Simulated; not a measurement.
# BP (zinc blende): phonons, part 3 of 4

Aim: for BP (zinc blende), 7 runs in a chain (phonons).

DFT PBEsol, scalar-relativistic, plane waves, PAW. Earlier steps stand in the parts before.

**6. Phonons: volume × 0.88**

input.yaml

```yaml
crystal:
  lattice:
    - [0.0, 2.1729089052, 2.1729089052]
    - [2.1729089052, 0.0, 2.1729089052]
    - [2.1729089052, 2.1729089052, 0.0]
  atoms:
    - { symbol: B, position: [0.0, 0.0, 0.0] }
    - { symbol: P, position: [0.25, 0.25, 0.25] }
scf:
  occupations: { method: fixed }
output: {}
hamiltonian:
  xc: pbesol
basis:
  ecutwfc: 520
kpoints:
  mp_grid: { grid: [10, 10, 10] }
phonons:
  method: dfpt
  dielectric: true
  eigenvectors: false
  rigid_motions: translations
```

Command:

```bash
$ dft run input.yaml --threads 1 --pin off --max-ram 2867MiB --backend cpu --events-out ev --progress --plain --runs-dir out
```

Standard output:

```text
Engine: dft, x86_64-unknown-linux-gnu
Pseudopotentials: kind: paw
Pseudopotential: B, paw, valence charge 3, recommended cutoff 420 eV (normal), B.paw
Pseudopotential: P, paw, valence charge 5, recommended cutoff 420 eV (normal), P.paw
Functional definition: PBEsol
  exchange = pbesol_x
  correlation = pbesol_c
Crystal: 2 atoms, lattice volume = 20.519 Å³
Basis set: ecut = 520 eV, 537 PW (Γ), exchange–correlation on 48×48×48 points (8 copies of the dense FFT grid, shifted against one another)
Bands: 8, of which v1, the nominal top of the filled ones, is band 4 counted from 1 (3 counted from 0)
Symmetry: 24 space group operations
k-points: 171 of 1000 (irreducible under 4 space group operations, time reversal used)
Non-local potential: B, projectors of the file, l = 0: 2, l = 1: 2, l = 2: 1
Non-local potential: P, projectors of the file, l = 0: 2, l = 1: 2, l = 2: 2
PAW form: soft (Blöchl's): semilocal exchange-correlation on the pseudo side does not see the compensation charge
PAW frozen core: B, regenerated for the run's functional, and the local potential with it (the file was generated under x = pbe(κ = 0.804, μ = 0.2195149727645171), c = pbe(β = 0.06672455060314922))
PAW frozen core: P, regenerated for the run's functional, and the local potential with it (the file was generated under x = pbe(κ = 0.804, μ = 0.2195149727645171), c = pbe(β = 0.06672455060314922))
PAW one-centre angular grid: B, 110 points (default); XC on 64 Gauss nodes
PAW one-centre angular grid: P, 110 points (default); XC on 64 Gauss nodes
Initial density: superposition of atomic densities (neutral atoms: chi_scale 0, normalization atom), corrected by the library's trained network
Initial wavefunctions: pseudopotential atomic-orbital guess
Functional: x = pbesol(κ = 0.804, μ = 0.12345679012345678), c = pbesol(β = 0.046)
SCF iter   1: F=—  HF=-893.410630 eV  |F-HF|=—  |Δ(HF+E_count)|=         —  Δρ=5.44e-3  dr2=6.30e-3  ethr=1.77e-3  ⟨swp⟩=4.6  Hψ=9854  notcnv=0  defer=315
preconditioner: auto → none  [insulator: Δε(μ)=0.920 eV  Ē_g=13.732 eV  n_scr=0 (ndim 8)  ℏωp=23.2 eV  f_vac=0.000  ε∞_Penn≈3.9]
SCF iter   2: F=—  HF=-893.408987 eV  |F-HF|=—  |Δ(HF+E_count)|=   1.64e-3  Δρ=1.98e-3  dr2=7.36e-4  ethr=7.88e-5  ⟨swp⟩=2.3  Hψ=3272  notcnv=0  defer=331
SCF iter   3: F=—  HF=-893.408836 eV  |F-HF|=—  |Δ(HF+E_count)|=   1.51e-4  Δρ=6.11e-4  dr2=6.52e-5  ethr=9.20e-6  ⟨swp⟩=3.0  Hψ=2405  notcnv=0  defer=331
SCF iter   4: F=—  HF=-893.408827 eV  |F-HF|=—  |Δ(HF+E_count)|=   9.27e-6  Δρ=1.63e-4  dr2=2.47e-6  ethr=8.15e-7  ⟨swp⟩=2.0  Hψ=2024  notcnv=0  defer=290
SCF iter   5: F=—  HF=-893.408828 eV  |F-HF|=—  |Δ(HF+E_count)|=   1.75e-6  Δρ=3.71e-5  dr2=3.38e-7  ethr=3.09e-8  ⟨swp⟩=2.5  Hψ=2050  notcnv=0  defer=250
SCF iter   6: F=—  HF=-893.408828 eV  |F-HF|=—  |Δ(HF+E_count)|=   2.51e-7  Δρ=8.35e-6  dr2=1.61e-8  ethr=4.23e-9  ⟨swp⟩=2.1  Hψ=1974  notcnv=0  defer=222
SCF iter   7: F=-893.408828 eV  HF=-893.408828 eV  |F-HF|=4.55e-12  |Δ(HF+E_count)|=   5.17e-9  Δρ=1.97e-7  dr2=7.96e-12  ethr=1.25e-12  ⟨swp⟩=9.3  Hψ=10544  notcnv=0
SCF 1 converged in 7 iterations: F = -893.408828 eV  dr2 = 7.96e-12
NSCF: frozen V_eff on 31 k-points
DFPT response loops at Γ: preconditioner auto → none (the input reference at scf.mixing.eps_inf says where Resta's filter doesn't serve); β = 0.50; Broyden in place of MSR1
── the response to a field inside a basis, on 10×10×10 k-points: an SCF that follows is theirs, and a resumed run solves both again ──
Bands: 5, of which v1, the nominal top of the filled ones, is band 4 counted from 1 (3 counted from 0)
k-points: 110 of 1000 (irreducible under 6 space group operations, time reversal used)
Initial density: handed on by an earlier stage of this run
Initial wavefunctions: pseudopotential atomic-orbital guess (no wavefunctions were taken with the density)
Eigensolver: Dense (110 Hₖ)
SCF iter   1: F=—  HF=-893.408718 eV  |F-HF|=—  |Δ(HF+E_count)|=         —  Δρ=5.44e-5  dr2=1.61e-7  ethr=1.00e-1
preconditioner: auto → none  [insulator: Δε(μ)=1.176 eV  Ē_g=10.415 eV  n_scr=0 (ndim 8)  ℏωp=23.2 eV  f_vac=0.000  ε∞_Penn≈6.0]
SCF iter   2: F=-893.408718 eV  HF=-893.408718 eV  |F-HF|=6.83e-8  |Δ(HF+E_count)|=   1.79e-7  Δρ=2.68e-5  dr2=2.83e-8  ethr=2.02e-9
SCF 1 converged in 2 iterations: F = -893.408718 eV  dr2 = 2.83e-8
DFPT response loops at Γ: mixed as the last ones told, above
WARN: field response: ε∞ stands inside a basis, on 10×10×10 points; the force constants stand on the 10×10×10 k-mesh, whose period is 13.96 times the interband length at k = (0.0000, 0.0000, 0.0000), direct gap 3.597 eV, under 14: take them and everything formed from them as unconverged, and compare with a denser kpoints.mp_grid
SCF converged after 7 iterations
Free energy (F): -893.408828 eV
Harris-Foulkes:  -893.408828 eV  (|F-HF|=4.55e-12)
Internal energy: -893.408828 eV  (E = F + TS)
E sigma→0 (E₀):  -893.408828 eV
Fermi energy:    11.075396 eV
--- Per-component energies (eV) ---
  E_band       = 32.375955
  E_kinetic    = 128.308114
  E_local      = -58.634873  (includes V_loc(G=0)·N_el)
  E_nonlocal   = 46.262433
  E_hartree    = 15.222324
  E_xc         = -96.497327
  E_vxc        = -103.307772  (∫ρ·V_xc dr)
  E_paw        = -630.013687  (= ΣΔE_a)
  E_vpaw       = -10.696599  (= ΣTr[D̂ρ^β])
  E_aug_tail   = -0.000002  (compensation charges beyond the density's cutoff)
  E_ewald      = -298.116618
  E_core_change = 0.060807  (= ΣΔE_core)
  E_smearing   = -0.000000  (= −TS)
  E_closure    = 0.000000  (closes the sum)
  Σ components = -893.408828   (vs F -893.408828, Δ=0.00e0)
--- Band table (eV; the first three rows and the last of 171) ---
  k-point 0: bands = ["-5.6097", "11.0754", "11.0754", "11.0754", "14.6724", "14.6724", "14.6724", "20.4495"]
  k-point 1: bands = ["-5.4095", "9.6693", "10.7474", "10.7474", "15.1270", "15.1270", "15.2214", "20.8094"]
  k-point 2: bands = ["-4.8144", "7.1201", "10.1355", "10.1355", "15.6232", "15.8851", "15.8851", "21.4911"]
  k-point 170: bands = ["-0.0157", "2.4905", "4.3944", "5.7182", "15.8670", "17.6630", "19.4326", "20.1433"]
--- Phonons (Γ-DFPT): 2 representative perturbations + reference, on 171 of 1000 k-points (Σ response iterations 6) ---
  k mesh reduced under 4 symmetry operations, with k and −k counted as one. Each operation leaves every solved perturbation unchanged. A smaller set is not considered because the run solves the response to a homogeneous field
  ASR residual: 1.150e-4 → 0.000e0 eV/Å²; symmetrization residual: 3.483e-7 eV/Å²
  ASR residual per site (eV/Å²): 3.72e-5 1.15e-4
  Γ frequencies (cm⁻¹): 0.00 0.00 0.00 911.98 911.98 911.98
  ε∞ (high-frequency dielectric tensor):
        9.291031    -0.000000     0.000000
       -0.000000     9.291031     0.000000
        0.000000     0.000000     9.291031
  ε⁰ (static dielectric tensor: ions relaxed, cell fixed):
        9.619483    -0.000000     0.000000
       -0.000000     9.619483     0.000000
        0.000000     0.000000     9.619483
  ε⁰ − ε∞ (ionic part):
        0.328452    -0.000000    -0.000000
       -0.000000     0.328452     0.000000
       -0.000000     0.000000     0.328452
  softest optical mode at Γ: 911.98 cm⁻¹; the repairs (sum rule, projections) moved no ω² at Γ by more than (1.03 cm⁻¹)²
  Born effective charges Z* (e; rows j = field, columns β = displacement):
    site 0:
        -0.95542    0.00000   -0.00000
        -0.00000   -0.95542    0.00000
         0.00000   -0.00000   -0.95542
    site 1:
         0.95542   -0.00000    0.00000
         0.00000    0.95542   -0.00000
        -0.00000    0.00000    0.95542
  Z* charge neutrality: 8.671e-6 e pre-enforcement
  solved inside a basis spanned on kpoints, on 10×10×10 k-points, its susceptibility summed on 14×14×14: ε∞ is read to err by 2.7e-2, Z* by 5.4e-3 e (field_mesh: kpoints solves on kpoints); Z* is corrected for what the basis lacks
  optical modes at Γ without the LO–TO term, one row a degenerate level:
      ω (cm⁻¹)  modes    IR ((D/Å)²/amu)
        911.98      3             7.8843
  optical modes at Γ + LO–TO along q̂ = [1.0000, 0.0000, 0.0000]:
      ω (cm⁻¹)  modes    IR ((D/Å)²/amu)
        911.98      2             5.2562
        927.96      1             2.6281
  optical modes at Γ + LO–TO along q̂ = [0.0000, 1.0000, 0.0000]:
      ω (cm⁻¹)  modes    IR ((D/Å)²/amu)
        911.98      2             5.2562
        927.96      1             2.6281
  optical modes at Γ + LO–TO along q̂ = [0.0000, 0.0000, 1.0000]:
      ω (cm⁻¹)  modes    IR ((D/Å)²/amu)
        911.98      2             5.2562
        927.96      1             2.6281
```

Run time: 27 s. Hardware: 1 thread of Intel Xeon at 2.30GHz, shared host; peak memory 0.48 GiB.

Optical levels at the zone centre, without the three acoustic modes and without the macroscopic field of LO modes (i: imaginary):

| cm⁻¹ | THz | modes | IR intensity ((D/Å)²/amu) |
| --- | --- | --- | --- |
| 912 | 27.34 | 3 | 7.88 |

Born effective charges (e), diagonal parts, one row a distinct site:

| atom | Z*xx | Z*yy | Z*zz | mean |
| --- | --- | --- | --- | --- |
| B1 | -0.96 | -0.96 | -0.96 | -0.96 |
| P2 | 0.96 | 0.96 | 0.96 | 0.96 |

Each polar mode adds Δε = (4.92064×10⁷/V)·S/ν² along x (S its oscillator strength in e²/amu, ν in cm⁻¹, V = 20.52 Å³):

| ν (cm⁻¹) | S_xx | Δε |
| --- | --- | --- |
| 912.0 | 0.1139 | 0.33 |

The sum is 0.33; with ε∞,xx = 9.29 that makes 9.62, and the run's static tensor has 9.62.

For a wave vector along x the longitudinal modes lie at 928 cm⁻¹. The Lyddane–Sachs–Teller product Π(ν_LO/ν_TO)² = 1.04 matches ε0/ε∞ = 1.04.

**7. Phonons: volume × 0.84**

Changes to input.yaml since step 6:

```diff
@@ -2,5 +2,5 @@
   lattice:
-    - [0.0, 2.1729089052, 2.1729089052]
-    - [2.1729089052, 0.0, 2.1729089052]
-    - [2.1729089052, 2.1729089052, 0.0]
+    - [0.0, 2.1394742201, 2.1394742201]
+    - [2.1394742201, 0.0, 2.1394742201]
+    - [2.1394742201, 2.1394742201, 0.0]
   atoms:
```

Command:

```bash
$ dft run input.yaml --threads 1 --pin off --max-ram 2867MiB --backend cpu --events-out ev --progress --plain --runs-dir out
```

Standard output:

```text
Engine: dft, x86_64-unknown-linux-gnu
Pseudopotentials: kind: paw
Pseudopotential: B, paw, valence charge 3, recommended cutoff 420 eV (normal), B.paw
Pseudopotential: P, paw, valence charge 5, recommended cutoff 420 eV (normal), P.paw
Functional definition: PBEsol
  exchange = pbesol_x
  correlation = pbesol_c
Crystal: 2 atoms, lattice volume = 19.586 Å³
Basis set: ecut = 520 eV, 531 PW (Γ), exchange–correlation on 48×48×48 points (8 copies of the dense FFT grid, shifted against one another)
Bands: 8, of which v1, the nominal top of the filled ones, is band 4 counted from 1 (3 counted from 0)
Symmetry: 24 space group operations
k-points: 171 of 1000 (irreducible under 4 space group operations, time reversal used)
Non-local potential: B, projectors of the file, l = 0: 2, l = 1: 2, l = 2: 1
Non-local potential: P, projectors of the file, l = 0: 2, l = 1: 2, l = 2: 2
PAW form: soft (Blöchl's): semilocal exchange-correlation on the pseudo side does not see the compensation charge
PAW frozen core: B, regenerated for the run's functional, and the local potential with it (the file was generated under x = pbe(κ = 0.804, μ = 0.2195149727645171), c = pbe(β = 0.06672455060314922))
PAW frozen core: P, regenerated for the run's functional, and the local potential with it (the file was generated under x = pbe(κ = 0.804, μ = 0.2195149727645171), c = pbe(β = 0.06672455060314922))
PAW one-centre angular grid: B, 110 points (default); XC on 64 Gauss nodes
PAW one-centre angular grid: P, 110 points (default); XC on 64 Gauss nodes
Initial density: superposition of atomic densities (neutral atoms: chi_scale 0, normalization atom), corrected by the library's trained network
Initial wavefunctions: pseudopotential atomic-orbital guess
Functional: x = pbesol(κ = 0.804, μ = 0.12345679012345678), c = pbesol(β = 0.046)
SCF iter   1: F=—  HF=-893.229143 eV  |F-HF|=—  |Δ(HF+E_count)|=         —  Δρ=5.79e-3  dr2=6.35e-3  ethr=1.77e-3  ⟨swp⟩=4.4  Hψ=9826  notcnv=0  defer=316
preconditioner: auto → none  [insulator: Δε(μ)=0.820 eV  Ē_g=14.098 eV  n_scr=0 (ndim 8)  ℏωp=23.7 eV  f_vac=0.000  ε∞_Penn≈3.8]
SCF iter   2: F=—  HF=-893.227451 eV  |F-HF|=—  |Δ(HF+E_count)|=   1.69e-3  Δρ=2.18e-3  dr2=7.98e-4  ethr=7.94e-5  ⟨swp⟩=2.3  Hψ=3215  notcnv=0  defer=333
SCF iter   3: F=—  HF=-893.227298 eV  |F-HF|=—  |Δ(HF+E_count)|=   1.53e-4  Δρ=6.53e-4  dr2=7.48e-5  ethr=9.97e-6  ⟨swp⟩=3.0  Hψ=2404  notcnv=0  defer=333
SCF iter   4: F=—  HF=-893.227281 eV  |F-HF|=—  |Δ(HF+E_count)|=   1.72e-5  Δρ=1.78e-4  dr2=2.89e-6  ethr=9.35e-7  ⟨swp⟩=2.1  Hψ=2032  notcnv=0  defer=230
SCF iter   5: F=—  HF=-893.227282 eV  |F-HF|=—  |Δ(HF+E_count)|=   1.49e-6  Δρ=4.20e-5  dr2=4.04e-7  ethr=3.62e-8  ⟨swp⟩=2.3  Hψ=2004  notcnv=0  defer=130
SCF iter   6: F=—  HF=-893.227282 eV  |F-HF|=—  |Δ(HF+E_count)|=   3.86e-8  Δρ=8.37e-6  dr2=1.52e-8  ethr=5.05e-9  ⟨swp⟩=2.2  Hψ=1970  notcnv=0  defer=109
SCF iter   7: F=-893.227282 eV  HF=-893.227282 eV  |F-HF|=2.16e-12  |Δ(HF+E_count)|=   5.02e-9  Δρ=1.71e-7  dr2=4.26e-12  ethr=1.25e-12  ⟨swp⟩=7.6  Hψ=10137  notcnv=0
SCF 1 converged in 7 iterations: F = -893.227282 eV  dr2 = 4.26e-12
NSCF: frozen V_eff on 49 k-points
DFPT response loops at Γ: preconditioner auto → none (the input reference at scf.mixing.eps_inf says where Resta's filter doesn't serve); β = 0.50; Broyden in place of MSR1
── the response to a field inside a basis, on 10×10×10 k-points: an SCF that follows is theirs, and a resumed run solves both again ──
Bands: 5, of which v1, the nominal top of the filled ones, is band 4 counted from 1 (3 counted from 0)
k-points: 110 of 1000 (irreducible under 6 space group operations, time reversal used)
Initial density: handed on by an earlier stage of this run
Initial wavefunctions: pseudopotential atomic-orbital guess (no wavefunctions were taken with the density)
Eigensolver: Dense (110 Hₖ)
SCF iter   1: F=—  HF=-893.227238 eV  |F-HF|=—  |Δ(HF+E_count)|=         —  Δρ=5.77e-5  dr2=1.74e-7  ethr=1.00e-1
preconditioner: auto → none  [insulator: Δε(μ)=1.091 eV  Ē_g=10.625 eV  n_scr=0 (ndim 8)  ℏωp=23.7 eV  f_vac=0.000  ε∞_Penn≈6.0]
SCF iter   2: F=-893.227239 eV  HF=-893.227239 eV  |F-HF|=6.11e-8  |Δ(HF+E_count)|=   1.54e-7  Δρ=2.82e-5  dr2=2.90e-8  ethr=2.18e-9
SCF 1 converged in 2 iterations: F = -893.227239 eV  dr2 = 2.90e-8
DFPT response loops at Γ: mixed as the last ones told, above
WARN: field response: ε∞ stands inside a basis, on 10×10×10 points; the force constants stand on the 10×10×10 k-mesh, whose period is 13.99 times the interband length at k = (0.0000, 0.0000, 0.0000), direct gap 3.706 eV, under 14: take them and everything formed from them as unconverged, and compare with a denser kpoints.mp_grid
SCF converged after 7 iterations
Free energy (F): -893.227282 eV
Harris-Foulkes:  -893.227282 eV  (|F-HF|=2.16e-12)
Internal energy: -893.227282 eV  (E = F + TS)
E sigma→0 (E₀):  -893.227282 eV
Fermi energy:    11.778916 eV
--- Per-component energies (eV) ---
  E_band       = 36.495628
  E_kinetic    = 131.008245
  E_local      = -55.420065  (includes V_loc(G=0)·N_el)
  E_nonlocal   = 46.719670
  E_hartree    = 14.721904
  E_xc         = -97.367889
  E_vxc        = -104.417314  (∫ρ·V_xc dr)
  E_paw        = -630.174509  (= ΣΔE_a)
  E_vpaw       = -10.838717  (= ΣTr[D̂ρ^β])
  E_aug_tail   = -0.000002  (compensation charges beyond the density's cutoff)
  E_ewald      = -302.775443
  E_core_change = 0.060807  (= ΣΔE_core)
  E_smearing   = -0.000000  (= −TS)
  E_closure    = -0.000000  (closes the sum)
  Σ components = -893.227282   (vs F -893.227282, Δ=0.00e0)
--- Band table (eV; the first three rows and the last of 171) ---
  k-point 0: bands = ["-5.3551", "11.7789", "11.7789", "11.7789", "15.4844", "15.4844", "15.4844", "21.9028"]
  k-point 1: bands = ["-5.1476", "10.3374", "11.4415", "11.4415", "15.9539", "15.9539", "16.0714", "22.1880"]
  k-point 2: bands = ["-4.5304", "7.7156", "10.8135", "10.8135", "16.5439", "16.7227", "16.7227", "22.6656"]
  k-point 170: bands = ["0.5231", "2.9690", "4.8381", "6.1844", "16.5697", "18.5405", "20.3838", "21.1476"]
--- Phonons (Γ-DFPT): 2 representative perturbations + reference, on 171 of 1000 k-points (Σ response iterations 6) ---
  k mesh reduced under 4 symmetry operations, with k and −k counted as one. Each operation leaves every solved perturbation unchanged. A smaller set is not considered because the run solves the response to a homogeneous field
  ASR residual: 1.111e-4 → 0.000e0 eV/Å²; symmetrization residual: 4.785e-7 eV/Å²
  ASR residual per site (eV/Å²): 1.18e-5 1.11e-4
  Γ frequencies (cm⁻¹): 0.00 0.00 0.00 954.13 954.13 954.13
  ε∞ (high-frequency dielectric tensor):
        9.303021     0.000000     0.000000
        0.000000     9.303021     0.000000
        0.000000     0.000000     9.303021
  ε⁰ (static dielectric tensor: ions relaxed, cell fixed):
        9.729853     0.000000     0.000000
        0.000000     9.729853     0.000000
        0.000000     0.000000     9.729853
  ε⁰ − ε∞ (ionic part):
        0.426832     0.000000    -0.000000
        0.000000     0.426832     0.000000
       -0.000000     0.000000     0.426832
  softest optical mode at Γ: 954.13 cm⁻¹; the repairs (sum rule, projections) moved no ω² at Γ by more than (1.02 cm⁻¹)²
  Born effective charges Z* (e; rows j = field, columns β = displacement):
    site 0:
        -1.11329   -0.00000   -0.00000
         0.00000   -1.11329   -0.00000
         0.00000   -0.00000   -1.11329
    site 1:
         1.11329    0.00000    0.00000
        -0.00000    1.11329    0.00000
        -0.00000    0.00000    1.11329
  Z* charge neutrality: 4.177e-5 e pre-enforcement
  solved inside a basis spanned on kpoints, on 10×10×10 k-points, its susceptibility summed on 14×14×14: ε∞ is read to err by 2.7e-2, Z* by 5.4e-3 e (field_mesh: kpoints solves on kpoints); Z* is corrected for what the basis lacks
  optical modes at Γ without the LO–TO term, one row a degenerate level:
      ω (cm⁻¹)  modes    IR ((D/Å)²/amu)
        954.13      3            10.7050
  optical modes at Γ + LO–TO along q̂ = [1.0000, 0.0000, 0.0000]:
      ω (cm⁻¹)  modes    IR ((D/Å)²/amu)
        954.13      2             7.1367
        975.77      1             3.5683
  optical modes at Γ + LO–TO along q̂ = [0.0000, 1.0000, 0.0000]:
      ω (cm⁻¹)  modes    IR ((D/Å)²/amu)
        954.13      2             7.1367
        975.77      1             3.5683
  optical modes at Γ + LO–TO along q̂ = [0.0000, 0.0000, 1.0000]:
      ω (cm⁻¹)  modes    IR ((D/Å)²/amu)
        954.13      2             7.1367
        975.77      1             3.5683
```

Wall time 31 s (1 thread of Intel Xeon at 2.30GHz, shared host); peak memory 0.48 GiB.

The optical modes at Γ, the three translations left out and without the macroscopic field of LO modes (i: imaginary):

| cm⁻¹ | THz | modes | IR intensity ((D/Å)²/amu) |
| --- | --- | --- | --- |
| 954 | 28.60 | 3 | 10.71 |

Born effective charges (e), diagonal parts, one row a distinct site:

| atom | Z*xx | Z*yy | Z*zz | mean |
| --- | --- | --- | --- | --- |
| B1 | -1.11 | -1.11 | -1.11 | -1.11 |
| P2 | 1.11 | 1.11 | 1.11 | 1.11 |

Each polar mode adds Δε = (4.92064×10⁷/V)·S/ν² along x (S its oscillator strength in e²/amu, ν in cm⁻¹, V = 19.59 Å³):

| ν (cm⁻¹) | S_xx | Δε |
| --- | --- | --- |
| 954.1 | 0.1547 | 0.43 |

The sum is 0.43; with ε∞,xx = 9.30 that makes 9.73, and the run's static tensor has 9.73.

For a wave vector along x the longitudinal modes lie at 976 cm⁻¹. The Lyddane–Sachs–Teller product Π(ν_LO/ν_TO)² = 1.05 matches ε0/ε∞ = 1.05.

(Part 3 of 4 ends here.)
